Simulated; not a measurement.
# Mg2NiS3: what a guessed cell relaxes into, part 3 of 3

The task: take a trial cell of Mg2NiS3 to zero force and stress.

DFT PBE, scalar-relativistic, plane waves, PAW. Earlier steps stand in the parts before.

### 5 Variant: ecutwfc 58.8 Ry, preconditioner kerker

Input file input.yaml:

```yaml
crystal:
  lattice:
    - [3.6257506212, 0.0, 0.0]
    - [-1.8128753106, 3.1399921458, 0.0]
    - [0.0, 0.0, 8.7615398968]
  atoms:
    - { symbol: Mg, position: [0.3333333333, 0.6666666667, 0.6741438261] }
    - { symbol: Mg, position: [0.6666666667, 0.3333333333, 0.3258561739] }
    - { symbol: Ni, position: [0.0, 0.0, 0.0], spin: 1.45 }
    - { symbol: S, position: [0.0, 0.0, 0.5] }
    - { symbol: S, position: [0.3333333333, 0.6666666667, 0.1484555988], spin: 0.22 }
    - { symbol: S, position: [0.6666666667, 0.3333333333, 0.8515444012], spin: 0.22 }
basis:
  ecutwfc: "58.8 Ry"
kpoints:
  mp_grid: { grid: [12, 12, 4] }
hamiltonian:
  xc: pbe
scf:
  occupations: { method: gaussian, width: 0.02 }
  mixing: { preconditioner: kerker }
output:
  forces: true
  eigenvalues: true
  stress: true
magnetization:
  spin_polarized: true
relax:
  adjacent_minimum: "off"
  f_tol: 0.01
  max_steps: 80
  cell: { stress_tol: 0.05 }
```

Started as:

```bash
$ dft run input.yaml --threads 1 --pin off --max-ram 2560MiB --backend cpu --events-out ev --progress --plain --runs-dir out
```

Output:

```text
Warning: RAYON_NUM_THREADS=1 ignored (pool sized by the plan → 1); use --threads N
Engine: dft, x86_64-unknown-linux-gnu
Pseudopotentials: kind: paw
Pseudopotential: Mg, paw, valence charge 10, recommended cutoff 420 eV (normal), Mg.paw
Pseudopotential: Ni, paw, valence charge 18, recommended cutoff 420 eV (normal), Ni.paw
Pseudopotential: S, paw, valence charge 6, recommended cutoff 420 eV (normal), S.paw
Functional definition: PBE
  parameter kappa = 0.804
  parameter beta = 0.06672455060314922
  exchange = pbe_x(kappa = kappa, mu = beta*pi^2/3)
  correlation = pbe_c(beta = beta)
Crystal: 6 atoms, lattice volume = 99.749 Å³
Basis set: ecut = 800.0147556320471 eV, 5135 PW (Γ), exchange–correlation on 72×72×162 points (8 copies of the dense FFT grid, shifted against one another)
Bands: 35, of which v1, the nominal top of the filled ones, is band 28 counted from 1 (27 counted from 0)
Symmetry: 12 space group operations
Space group: P-3m1 (ITA 164), of the structure as read, at distance tolerance 4.6e-5 Å
Magnetic group: BNS 164.85 (UNI 1315), of the structure as read, at distance tolerance 4.6e-5 Å
k-points: 69 of 576
Non-local potential: Mg, projectors of the file, l = 0: 3, l = 1: 2, l = 2: 1
Non-local potential: Ni, projectors of the file, l = 0: 3, l = 1: 2, l = 2: 3, l = 3: 1
Non-local potential: S, projectors of the file, l = 0: 2, l = 1: 2, l = 2: 2
PAW form: soft (Blöchl's): semilocal exchange-correlation on the pseudo side does not see the compensation charge
PAW one-centre angular grid: Mg, 110 points (default); XC on 64 Gauss nodes
PAW one-centre angular grid: Ni, 590 points (default); XC on 64 Gauss nodes
PAW one-centre angular grid: S, 110 points (default); XC on 64 Gauss nodes
Initial density: superposition of atomic densities (chi_scale 0.1, normalization cell, long waves kept (reshape's long-wave potential 0.64 eV rms))
Starting moments: Σ|m| = 1.89 μB on 3 of 6 sites
Initial wavefunctions: pseudopotential atomic-orbital guess
Functional: x = pbe(κ = 0.804, μ = 0.2195149727645171), c = pbe(β = 0.06672455060314922)
spin=Collinear: Kerker preconditioning applied to the charge; magnetization (m = ρ↑ − ρ↓) channel mixes plain (no charge-response kernel on spin).
SCF iter   1: F=—  HF=-12397.622776 eV  |F-HF|=—  |Δ(HF+E_count)|=         —  Δρ=3.59e-2 (↑2.72e-2 ↓3.59e-2)  dr2=4.77e0  dr2_m=1.87e-1  M=1.862 μB ∫|m|=1.867 μB  β_m=0.30  ethr=3.10e-3  ⟨swp⟩=7.0  Hψ=19830  notcnv=0
Mixer restart at iter 1: flushing history
SCF iter   2: F=—  HF=-12398.227803 eV  |F-HF|=—  |Δ(HF+E_count)|=   6.05e-1  Δρ=2.51e-2 (↑1.69e-2 ↓2.51e-2)  dr2=2.78e0  dr2_m=1.07e-1  M=1.890 μB ∫|m|=1.901 μB  β_m=0.58  ethr=3.10e-3  ⟨swp⟩=2.7  Hψ=7483  notcnv=0  defer=276
SCF iter   3: F=—  HF=-12399.236555 eV  |F-HF|=—  |Δ(HF+E_count)|=    1.01e0  Δρ=1.53e-2 (↑1.43e-2 ↓1.53e-2)  dr2=7.44e-1  dr2_m=4.64e-3  M=1.991 μB ∫|m|=2.024 μB  β_m=0.48  ethr=3.10e-3  ⟨swp⟩=3.2  Hψ=7709  notcnv=0  defer=277
SCF iter   4: F=—  HF=-12399.218560 eV  |F-HF|=—  |Δ(HF+E_count)|=   1.80e-2  Δρ=4.62e-3 (↑3.81e-3 ↓4.62e-3)  dr2=1.85e-1  dr2_m=1.98e-3  M=2.000 μB ∫|m|=2.048 μB  β_m=0.69  ethr=1.33e-3  ⟨swp⟩=3.1  Hψ=10694  notcnv=0  defer=256
SCF iter   5: F=—  HF=-12399.195450 eV  |F-HF|=—  |Δ(HF+E_count)|=         —  Δρ=2.20e-3 (↑2.13e-3 ↓2.20e-3)  dr2=7.17e-2  dr2_m=1.36e-4  M=2.000 μB ∫|m|=2.059 μB  β_m=0.69  ethr=3.31e-4  ⟨swp⟩=2.6  Hψ=5711  notcnv=0  defer=256
Mixer restart at iter 5: flushing history
SCF iter   6: F=—  HF=-12399.193113 eV  |F-HF|=—  |Δ(HF+E_count)|=   2.34e-3  Δρ=2.50e-3 (↑1.54e-3 ↓2.50e-3)  dr2=4.70e-2  dr2_m=3.75e-4  M=2.000 μB ∫|m|=2.058 μB  β_m=0.68  ethr=1.28e-4  ⟨swp⟩=2.9  Hψ=7043  notcnv=0  defer=256
SCF iter   7: F=—  HF=-12399.190557 eV  |F-HF|=—  |Δ(HF+E_count)|=   2.56e-3  Δρ=2.07e-3 (↑1.87e-3 ↓2.07e-3)  dr2=4.52e-2  dr2_m=2.21e-5  M=2.000 μB ∫|m|=2.059 μB  β_m=0.24  ethr=8.39e-5  ⟨swp⟩=3.1  Hψ=8058  notcnv=0  defer=258
SCF iter   8: F=—  HF=-12399.184409 eV  |F-HF|=—  |Δ(HF+E_count)|=   6.15e-3  Δρ=7.08e-4 (↑6.40e-4 ↓7.08e-4)  dr2=2.10e-2  dr2_m=3.13e-5  M=2.000 μB ∫|m|=2.059 μB  β_m=0.35  ethr=8.07e-5  ⟨swp⟩=2.8  Hψ=6484  notcnv=0  defer=258
SCF iter   9: F=—  HF=-12399.178878 eV  |F-HF|=—  |Δ(HF+E_count)|=   5.53e-3  Δρ=3.57e-4 (↑2.85e-4 ↓3.57e-4)  dr2=3.30e-3  dr2_m=5.81e-6  M=2.000 μB ∫|m|=2.059 μB  β_m=0.64  ethr=3.75e-5  ⟨swp⟩=2.9  Hψ=6826  notcnv=0  defer=258
SCF iter  10: F=—  HF=-12399.178117 eV  |F-HF|=—  |Δ(HF+E_count)|=   7.61e-4  Δρ=4.71e-4 (↑1.30e-4 ↓4.71e-4)  dr2=3.51e-4  dr2_m=3.38e-5  M=2.000 μB ∫|m|=2.060 μB  β_m=0.82  ethr=5.89e-6  ⟨swp⟩=2.4  Hψ=7544  notcnv=0  defer=262
SCF iter  11: F=—  HF=-12399.178185 eV  |F-HF|=—  |Δ(HF+E_count)|=   6.80e-5  Δρ=1.71e-4 (↑5.42e-5 ↓1.71e-4)  dr2=2.71e-5  dr2_m=4.61e-6  M=2.000 μB ∫|m|=2.059 μB  β_m=0.79  ethr=6.26e-7  ⟨swp⟩=2.0  Hψ=7274  notcnv=0  defer=261
SCF iter  12: F=—  HF=-12399.178215 eV  |F-HF|=—  |Δ(HF+E_count)|=   3.01e-5  Δρ=6.92e-5 (↑2.09e-5 ↓6.92e-5)  dr2=3.98e-6  dr2_m=8.04e-7  M=2.000 μB ∫|m|=2.060 μB  β_m=0.89  ethr=4.84e-8  ⟨swp⟩=2.0  Hψ=6811  notcnv=0  defer=261
SCF iter  13: F=—  HF=-12399.178219 eV  |F-HF|=—  |Δ(HF+E_count)|=   3.64e-6  Δρ=8.60e-6 (↑6.24e-6 ↓8.60e-6)  dr2=1.41e-7  dr2_m=2.12e-8  M=2.000 μB ∫|m|=2.060 μB  β_m=0.95  ethr=7.11e-9  ⟨swp⟩=2.0  Hψ=6793  notcnv=0  defer=261
SCF iter  14: F=—  HF=-12399.178219 eV  |F-HF|=—  |Δ(HF+E_count)|=   1.76e-7  Δρ=5.39e-6 (↑1.54e-6 ↓5.39e-6)  dr2=4.29e-8  dr2_m=4.32e-9  M=2.000 μB ∫|m|=2.060 μB  β_m=0.93  ethr=2.51e-10  ⟨swp⟩=2.9  Hψ=9382  notcnv=0  defer=261
SCF iter  15: F=-12399.178219 eV  HF=-12399.178219 eV  |F-HF|=1.22e-9  |Δ(HF+E_count)|=  2.00e-10  Δρ=8.15e-7 (↑8.15e-7 ↓5.65e-7)  dr2=2.35e-9  dr2_m=3.87e-11  M=2.000 μB ∫|m|=2.060 μB  ethr=7.66e-11  ⟨swp⟩=9.3  Hψ=23534  notcnv=0
SCF 1 converged in 15 iterations: F = -12399.178219 eV  dr2 = 2.35e-9
relax step   1: F+E_penalty+E_count = -12399.17821927 eV  Δ(F+E_penalty+E_count) = +0.000e0 eV  max|allowed force component| = 1.442e-2 eV/Å  Δτ_max = 0.0000 Å  P = -0.009 GPa  Ω = 99.749 Å³  (15 SCF iters, dr2 threshold 1.00e-7 eV, accepted)
Crystal: 6 atoms, lattice volume = 99.728 Å³
Initial density: handed on by an earlier stage of this run
Starting moments: Σ|m| = 1.89 μB on 3 of 6 sites; this step starts from the density that it was given
Initial wavefunctions: those handed on with the density
spin=Collinear: Kerker preconditioning applied to the charge; magnetization (m = ρ↑ − ρ↓) channel mixes plain (no charge-response kernel on spin).
iter 1 solved again at ethr=3.13e-8 eV; its pass at ethr=3.10e-3 eV (dr2=1.75e-5 eV) is discarded
SCF iter   1: F=—  HF=-12399.178228 eV  |F-HF|=—  |Δ(HF+E_count)|=         —  Δρ=9.19e-5 (↑8.81e-5 ↓9.19e-5)  dr2=1.79e-5  dr2_m=1.72e-7  M=2.000 μB ∫|m|=2.060 μB  β_m=0.65  ethr=3.13e-8  ⟨swp⟩=2.9  Hψ=23105  notcnv=0
SCF iter   2: F=—  HF=-12399.178248 eV  |F-HF|=—  |Δ(HF+E_count)|=   1.96e-5  Δρ=4.65e-5 (↑4.38e-5 ↓4.65e-5)  dr2=5.00e-6  dr2_m=4.32e-8  M=2.000 μB ∫|m|=2.060 μB  β_m=0.58  ethr=3.13e-8  ⟨swp⟩=2.5  Hψ=7552  notcnv=0
SCF iter   3: F=—  HF=-12399.178249 eV  |F-HF|=—  |Δ(HF+E_count)|=   6.22e-7  Δρ=2.80e-5 (↑2.80e-5 ↓2.35e-5)  dr2=2.37e-6  dr2_m=3.16e-8  M=2.000 μB ∫|m|=2.060 μB  β_m=0.61  ethr=8.94e-9  ⟨swp⟩=2.0  Hψ=8464  notcnv=0
SCF iter   4: F=—  HF=-12399.178249 eV  |F-HF|=—  |Δ(HF+E_count)|=   3.08e-8  Δρ=1.52e-5 (↑6.64e-6 ↓1.52e-5)  dr2=7.46e-7  dr2_m=3.04e-8  M=2.000 μB ∫|m|=2.060 μB  β_m=0.81  ethr=4.24e-9  ⟨swp⟩=2.7  Hψ=7829  notcnv=0
SCF iter   5: F=—  HF=-12399.178249 eV  |F-HF|=—  |Δ(HF+E_count)|=   6.52e-8  Δρ=3.07e-6 (↑3.07e-6 ↓2.53e-6)  dr2=1.14e-7  dr2_m=9.62e-10  M=2.000 μB ∫|m|=2.060 μB  β_m=0.90  ethr=1.33e-9  ⟨swp⟩=2.0  Hψ=6509  notcnv=0
SCF iter   6: F=—  HF=-12399.178249 eV  |F-HF|=—  |Δ(HF+E_count)|=   2.27e-8  Δρ=3.49e-6 (↑2.12e-6 ↓3.49e-6)  dr2=6.10e-8  dr2_m=5.91e-10  M=2.000 μB ∫|m|=2.060 μB  β_m=0.95  ethr=2.03e-10  ⟨swp⟩=2.1  Hψ=5942  notcnv=0
SCF iter   7: F=—  HF=-12399.178249 eV  |F-HF|=—  |Δ(HF+E_count)|=   7.87e-9  Δρ=1.18e-6 (↑6.10e-7 ↓1.18e-6)  dr2=1.93e-8  dr2_m=1.75e-10  M=2.000 μB ∫|m|=2.060 μB  β_m=0.98  ethr=1.09e-10  ⟨swp⟩=2.0  Hψ=5476  notcnv=0
SCF iter   8: F=-12399.178249 eV  HF=-12399.178249 eV  |F-HF|=5.07e-9  |Δ(HF+E_count)|=   4.09e-9  Δρ=1.02e-6 (↑3.38e-7 ↓1.02e-6)  dr2=5.45e-9  dr2_m=1.77e-10  M=2.000 μB ∫|m|=2.060 μB  ethr=2.32e-11  ⟨swp⟩=2.7  Hψ=17008  notcnv=0
SCF 2 converged in 8 iterations: F = -12399.178249 eV  dr2 = 5.45e-9
relax step   2: F+E_penalty+E_count = -12399.17824866 eV  Δ(F+E_penalty+E_count) = -2.939e-5 eV  max|allowed force component| = 3.967e-3 eV/Å  Δτ_max = 0.0021 Å  P = +0.006 GPa  Ω = 99.728 Å³  energy of the carried Pulay correction = +1.528e-7 eV  (8 SCF iters, dr2 threshold 1.30e-8 eV, accepted)
Initial wavefunctions: pseudopotential atomic-orbital guess (no wavefunctions were taken with the density)
spin=Collinear: Kerker preconditioning applied to the charge; magnetization (m = ρ↑ − ρ↓) channel mixes plain (no charge-response kernel on spin).
iter 1 solved again at ethr=1.14e-7 eV; its pass at ethr=3.10e-3 eV (dr2=6.39e-5 eV) is discarded
SCF iter   1: F=—  HF=-12399.178227 eV  |F-HF|=—  |Δ(HF+E_count)|=         —  Δρ=1.26e-6 (↑5.02e-7 ↓1.26e-6)  dr2=8.36e-9  dr2_m=2.79e-10  M=2.000 μB ∫|m|=2.060 μB  β_m=0.65  ethr=1.14e-7  ⟨swp⟩=3.1  Hψ=34393  notcnv=0
eigensolver tolerance schedule: the retry pair's looser diagonalisation over-reported the residual by 7645.59 of it (diagonalisation noise at 0.39 of the residual, at the tolerance the schedule requests for it); recorded, not acted on — ethr = c·dr2/N_el stays at c = 1.0e-1
SCF iter   2: F=—  HF=-12399.178248 eV  |F-HF|=—  |Δ(HF+E_count)|=   2.19e-5  Δρ=8.56e-7 (↑5.42e-7 ↓8.56e-7)  dr2=2.50e-9  dr2_m=3.78e-11  M=2.000 μB ∫|m|=2.060 μB  β_m=0.40  ethr=1.49e-11  ⟨swp⟩=3.0  Hψ=10693  notcnv=0
SCF iter   3: F=—  HF=-12399.178248 eV  |F-HF|=—  |Δ(HF+E_count)|=  2.89e-10  Δρ=2.94e-7 (↑2.34e-7 ↓2.94e-7)  dr2=1.61e-9  dr2_m=1.58e-11  M=2.000 μB ∫|m|=2.060 μB  β_m=0.51  ethr=4.47e-12  ⟨swp⟩=2.0  Hψ=5929  notcnv=0
SCF iter   4: F=—  HF=-12399.178248 eV  |F-HF|=—  |Δ(HF+E_count)|=  1.44e-10  Δρ=2.46e-7 (↑2.08e-7 ↓2.46e-7)  dr2=1.00e-9  dr2_m=1.11e-12  M=2.000 μB ∫|m|=2.060 μB  β_m=0.55  ethr=2.88e-12  ⟨swp⟩=1.0  Hψ=4830  notcnv=0
SCF iter   5: F=—  HF=-12399.178248 eV  |F-HF|=—  |Δ(HF+E_count)|=  2.09e-10  Δρ=2.28e-7 (↑1.20e-7 ↓2.28e-7)  dr2=2.76e-10  dr2_m=7.79e-12  M=2.000 μB ∫|m|=2.060 μB  β_m=0.77  ethr=1.79e-12  ⟨swp⟩=2.0  Hψ=6054  notcnv=0
SCF iter   6: F=—  HF=-12399.178248 eV  |F-HF|=—  |Δ(HF+E_count)|=  5.46e-11  Δρ=2.06e-7 (↑6.05e-8 ↓2.06e-7)  dr2=6.01e-11  dr2_m=5.88e-12  M=2.000 μB ∫|m|=2.060 μB  β_m=0.89  ethr=1.00e-12  ⟨swp⟩=1.9  Hψ=5616  notcnv=0
SCF iter   7: F=-12399.178248 eV  HF=-12399.178248 eV  |F-HF|=2.73e-11  |Δ(HF+E_count)|=  7.28e-12  Δρ=1.59e-7 (↑1.87e-8 ↓1.59e-7)  dr2=3.13e-11  dr2_m=5.14e-12  M=2.000 μB ∫|m|=2.060 μB  ethr=1.00e-12  ⟨swp⟩=4.0  Hψ=15729  notcnv=0
SCF 3 converged in 7 iterations: F = -12399.178248 eV  dr2 = 3.13e-11
relax step   3: F+E_penalty+E_count = -12399.17824848 eV  Δ(F+E_penalty+E_count) = +1.723e-7 eV  max|allowed force component| = 3.982e-3 eV/Å  Δτ_max = 0.0000 Å  P = +0.006 GPa  Ω = 99.728 Å³  stress off target by 2.37e-2 GPa  SCF on the basis re-selected at this cell (its energy is not comparable with the rows above)  (7 SCF iters)
basis re-selected at this cell: Δ(F+E_penalty+E_count) = +1.723e-7 eV, ΔP = -0.000 GPa vs the last step (what re-selecting the basis moved, of the pressure what is left beyond the Pulay correction that the steps carried, after the strain that the cell walked since its last selection, with what the two solves' SCF thresholds leave and, on support functions, any second-order correction that the steps lacked; it is no measure of the basis error at this ecutwfc). This SCF's stress stands 2.37e-2 GPa from its target on what of the cell is left free (relax.cell.stress_tol is 5.00e-2 GPa) and its largest allowed force component is 3.98e-3 eV/Å (relax.f_tol is 1.00e-2 eV/Å): within both
SCF converged after 7 iterations
Magnetization: 2.0000 μB (29.0000 up, 27.0000 down)
Absolute magnetization: 2.0588 μB (∫|ρ↑−ρ↓|, with the PAW one-centre terms)
Spin contamination: 0.0046 ħ² per cell (⟨S²⟩ above its minimum at these occupations)
Per-site moments (μB) at R_I (Å): [(0.02523464642362821, 1.0679305706514883), (0.025234646423628264, 1.0679305706514886), (1.3189024259940934, 1.0168339646718914), (0.0283651307806529, 1.0679305706514883), (0.20105814363762453, 1.0168339646718914), (0.20105814363762475, 1.0168339646718914)]
Free energy (F): -12399.178248 eV
Harris-Foulkes:  -12399.178248 eV  (|F-HF|=2.73e-11)
Internal energy: -12399.178248 eV  (E = F + TS)
E sigma→0 (E₀):  -12399.178248 eV
Fermi energy:    8.624109 eV
--- Per-component energies (eV) ---
  E_band       = -1074.616324
  E_kinetic    = 756.138109
  E_local      = -8666.187610  (includes V_loc(G=0)·N_el)
  E_nonlocal   = 917.811556
  E_hartree    = 3485.563171
  E_xc         = -435.342094
  E_vxc        = -448.163554  (∫ρ·V_xc dr)
  E_paw        = -4020.855785  (= ΣΔE_a)
  E_vpaw       = -605.341724  (= ΣTr[D̂ρ^β])
  E_aug_tail   = 0.000075  (compensation charges beyond the density's cutoff)
  E_ewald      = -4436.305670
  E_smearing   = -0.000000  (= −TS)
  E_closure    = 0.000000  (closes the sum)
  Σ components = -12399.178248   (vs F -12399.178248, Δ=0.00e0)
--- Forces (eV/Å), atoms counted from 1 ---
  atom   1  Mg     0.00000000    -0.00000000     0.00398223
  atom   2  Mg    -0.00000000     0.00000000    -0.00398223
  atom   3  Ni     0.00000000     0.00000000     0.00000000
  atom   4  S     -0.00000000    -0.00000000     0.00000000
  atom   5  S      0.00000000    -0.00000000     0.00026943
  atom   6  S     -0.00000000     0.00000000    -0.00026943
  max |Σ_I F_I| component: 2.60e-18 eV/Å
--- Stress (GPa, compression-positive) ---
       -0.003129       0.000000      -0.000000
       -0.000000      -0.003129       0.000000
       -0.000000      -0.000000       0.023678
  P = ⅓ Tr σ = 0.0058 GPa (0.058 kbar)
--- Band table (eV; the first three rows and the last of 138) ---
  k-point 0 ↑: bands = ["-95.6624", "-67.2264", "-67.2262", "-56.0527", "-56.0388", "-56.0388", "-33.9838", "-33.9805", "-33.9794", "-33.9794", "-33.9790", "-33.9790", "-5.5614", "-4.5372", "-4.3245", "3.2177", "3.5938", "4.4594", "4.4594", "6.2121", "6.2121", "6.6823", "7.0961", "7.0961", "7.5062", "7.5062", "7.6335", "8.4852", "8.4852", "11.5041", "12.4975", "12.6463", "14.8083", "14.8083", "15.2110"]
  k-point 1 ↑: bands = ["-95.6624", "-67.2264", "-67.2262", "-56.0527", "-56.0388", "-56.0388", "-33.9838", "-33.9806", "-33.9794", "-33.9794", "-33.9790", "-33.9790", "-5.5050", "-4.8089", "-4.0861", "2.6119", "4.4588", "4.4588", "4.4909", "6.2120", "6.2120", "6.6016", "7.1457", "7.1457", "7.1979", "7.4383", "7.4383", "8.5046", "8.5046", "11.9490", "12.3398", "12.8499", "14.5872", "14.5872", "15.2587"]
  k-point 2 ↑: bands = ["-95.6624", "-67.2264", "-67.2262", "-56.0527", "-56.0388", "-56.0388", "-33.9838", "-33.9806", "-33.9794", "-33.9794", "-33.9790", "-33.9790", "-5.4218", "-5.0004", "-3.9543", "2.3297", "4.4582", "4.4582", "5.3746", "6.1051", "6.2119", "6.2119", "6.8999", "7.2435", "7.2435", "7.3232", "7.3232", "8.5229", "8.5229", "12.1908", "12.6723", "12.8131", "14.4660", "14.4660", "14.7053"]
  k-point 68 ↓: bands = ["-94.0005", "-67.2168", "-67.2168", "-54.4276", "-54.4218", "-54.4218", "-33.9739", "-33.9736", "-33.9736", "-33.9729", "-33.9698", "-33.9698", "-3.5746", "-3.5505", "-3.5505", "3.2425", "3.4552", "3.4552", "4.5642", "4.5642", "5.0190", "5.7212", "5.7212", "5.7233", "7.2226", "7.5685", "7.5685", "8.8833", "8.8833", "13.3010", "13.3010", "13.3960", "14.3485", "14.8535", "14.8535"]
--- Relaxed structure (2 steps of the walk, 2 accepted, 1 SCFs on fresh bases) ---
  F+E_penalty+E_count = -12399.17824848 eV   max|allowed force component| = 3.982e-3 eV/Å   (the final SCF, on the basis selected at the relaxed cell)
  cell:  # Å, volume = 99.7285 Å³
    - [3.626140250019926, 2.4091069847062956e-33, -8.303852681634685e-20]
    - [-1.813070125009963, 3.1403295742025117, 4.1519263408172037e-20]
    - [-2.006606194625434e-19, 0.0, 8.75788728285151]
  atoms:
    - { symbol: Mg, position: [0.3333333333333333, 0.6666666666666666, 0.6739013943187196] }
    - { symbol: Mg, position: [0.6666666666666666, 0.3333333333333333, 0.3260986056812802] }
    - { symbol: Ni, position: [-9.708996217076452e-36, -1.2778229576809096e-35, 9.055679078826712e-72] }
    - { symbol: S, position: [-1.2037062152420224e-35, 2.5556459153618166e-36, 0.5] }
    - { symbol: S, position: [0.3333333333333333, 0.6666666666666666, 0.14859200757669463] }
    - { symbol: S, position: [0.6666666666666666, 0.3333333333333333, 0.8514079924233053] }
```

Run time: 3.2 min. Hardware: 1 thread of Intel Xeon Platinum 8488C (Sapphire Rapids), shared host; peak memory 1.2 GiB.

```tsv
run	ending	energy change	pressure (GPa)	gap (eV)	abs. moment (μB)	force (eV/Å)	cycles	time
step 4	converged	0	0.0	0.20	2.06	0.00	-	74 s
variant	converged	-0.9 meV/atom	0.0	0.20	2.06	0.00	-	3.2 min
```

Changing the cutoff and mixing moves the energy by -0.9 meV/atom. More plane waves (800.015 against 420 eV) lower the energy, so the reference carries about that much basis error.

### 6 Summary of results

The summary covers parts 1 to 3. Changes of volume or cell count from the first structure of part 1.

| quantity | value |
| --- | --- |
| symmetry at the end (tolerance 0.02 Å) | space group P-3m1 (No. 164) |
| conventional cell | a = 3.626 Å, b = 3.626 Å, c = 8.758 Å, α = 90.00°, β = 90.00°, γ = 120.00° |
| volume | 16.62 Å³/atom |
| energy over the elements | -0.95 eV/atom |
| gap on the mesh | 0.20 eV |
| total moment | 2.00 μB/cell |

What this shows: The space group P-3m1 (No. 164) is kept, and the volume per atom shrinks by 13.2 % from the first guess. A negative formation energy is needed for stability but isn't enough; other structures and compounds were not set against it here. No finished test with a distortion of lower symmetry is shown, so the end may be a saddle point. Other magnetic orders were not searched.
